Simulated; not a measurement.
# RbSbO3: what a guessed cell relaxes into

Aim: relax a trial structure of RbSbO3 and see where it ends.

Method: DFT PBE, scalar-relativistic, plane waves, PAW.

1 further run of the same task is left out (it didn't finish).

### Step 1. The structure to begin with

Symmetry: Cmmm, No. 65, orthorhombic system. Conventional cell: a = 5.921 Å, b = 6.560 Å, c = 4.171 Å, α = 90.00°, β = 90.00°, γ = 90.00°. Rb (site symmetry mmm) is surrounded by 6 O at 2.09 to 2.21 Å. Sb (site symmetry mmm) has 12 O at 2.96 to 3.28 Å as nearest neighbours. Around O (site symmetry mmm) lie 2 Rb at 2.09 Å and 2 Sb at 2.96 Å. Around O (site symmetry 2/m) lie 2 Rb at 2.21 Å and 4 Sb at 3.04 Å.

Structure file:

```cif
data_structure
_symmetry_space_group_name_H-M 'P 1'
_symmetry_Int_Tables_number 1
_cell_length_a 4.4184
_cell_length_b 4.4184
_cell_length_c 4.1706
_cell_angle_alpha 90.000
_cell_angle_beta 90.000
_cell_angle_gamma 95.857
_cell_volume 80.99
loop_
_atom_site_label
_atom_site_type_symbol
_atom_site_fract_x
_atom_site_fract_y
_atom_site_fract_z
_atom_site_occupancy
Rb1 Rb 0.00000 0.00000 0.00000 1
Sb1 Sb 0.50000 0.50000 0.50000 1
O1 O 0.00000 0.00000 0.50000 1
O2 O 0.00000 0.50000 0.00000 1
O3 O 0.50000 0.00000 0.00000 1
```

A structure generator made this guess: species swapped into a database cell of NaIO3 (Cmmm, No. 65), with Rb on the Na sites and Sb on the I sites. The dimensions are guesses.

### Step 2. A first look at the guess

Contents of input.yaml:

```yaml
crystal:
  lattice:
    - [2.96057948, -3.27980713, 0.0]
    - [2.96057948, 3.27980713, 0.0]
    - [0.0, 0.0, 4.17055564]
  atoms:
    - { symbol: Rb, position: [0.0, 0.0, 0.0] }
    - { symbol: Sb, position: [0.5, 0.5, 0.5] }
    - { symbol: O, position: [0.0, 0.0, 0.5] }
    - { symbol: O, position: [0.0, 0.5, 0.0] }
    - { symbol: O, position: [0.5, 0.0, 0.0] }
basis:
  ecutwfc: 420
kpoints:
  mp_grid: { grid: [4, 4, 4] }
hamiltonian:
  xc: pbe
scf:
  occupations: { method: gaussian, width: 0.1 }
  lower_state_search: "off"
output:
  forces: true
  stress: true
  eigenvalues: true
```

Run with:

```sh
> dft run input.yaml --threads 1 --pin off --max-ram 2560MiB --backend cpu --events-out ev --progress --plain --runs-dir out
```

What it wrote, shortened:

```text
[...]
SCF converged after 9 iterations
Free energy (F): -11442.393345 eV
[...]
E sigma→0 (E₀):  -11442.380774 eV
Entropy (-TS):   -0.025144 eV (-5.029 meV/atom)
Fermi energy:    7.051163 eV
[...]
--- Forces (eV/Å), atoms counted from 1 ---
  atom   1  Rb     0.00000000     0.00000000     0.00000000
  atom   2  Sb    -0.00000000     0.00000000     0.00000000
  atom   3  O      0.00000000     0.00000000     0.00000000
  atom   4  O      0.00000000    -0.00000000     0.00000000
  atom   5  O      0.00000000     0.00000000     0.00000000
[...]
--- Stress (GPa, compression-positive) ---
        5.699354       0.000000       0.000000
        0.000000       4.133390       0.000000
        0.000000       0.000000       4.156186
  P = ⅓ Tr σ = 4.6630 GPa (46.630 kbar)
--- Band table (eV; the first three rows and the last of 21) ---
  k-point 0: bands = ["-23.2659", "-23.2588", "-23.2473", "-23.2417", "-23.2393", "-17.6852", "-9.5432", "-9.1445", "-8.8375", "-3.4307", "-2.6964", "-2.6606", "-1.5327", "4.5621", "4.5826", "4.8431", "5.5414", "5.7942", "5.7983", "8.0912", "8.3603", "8.8824", "9.3604", "9.7227", [...]
[...]
```

It took 2.2 s on 1 thread of AMD EPYC 7R32 (Zen 2), shared host; peak memory 0.36 GiB.

From the probe: pressure 4.7 GPa, largest force 0.00 eV/Å, gap on this mesh none (metal). A guess like this is first relaxed loosely on the coarse mesh.

(Part 1 of 3 ends here.)
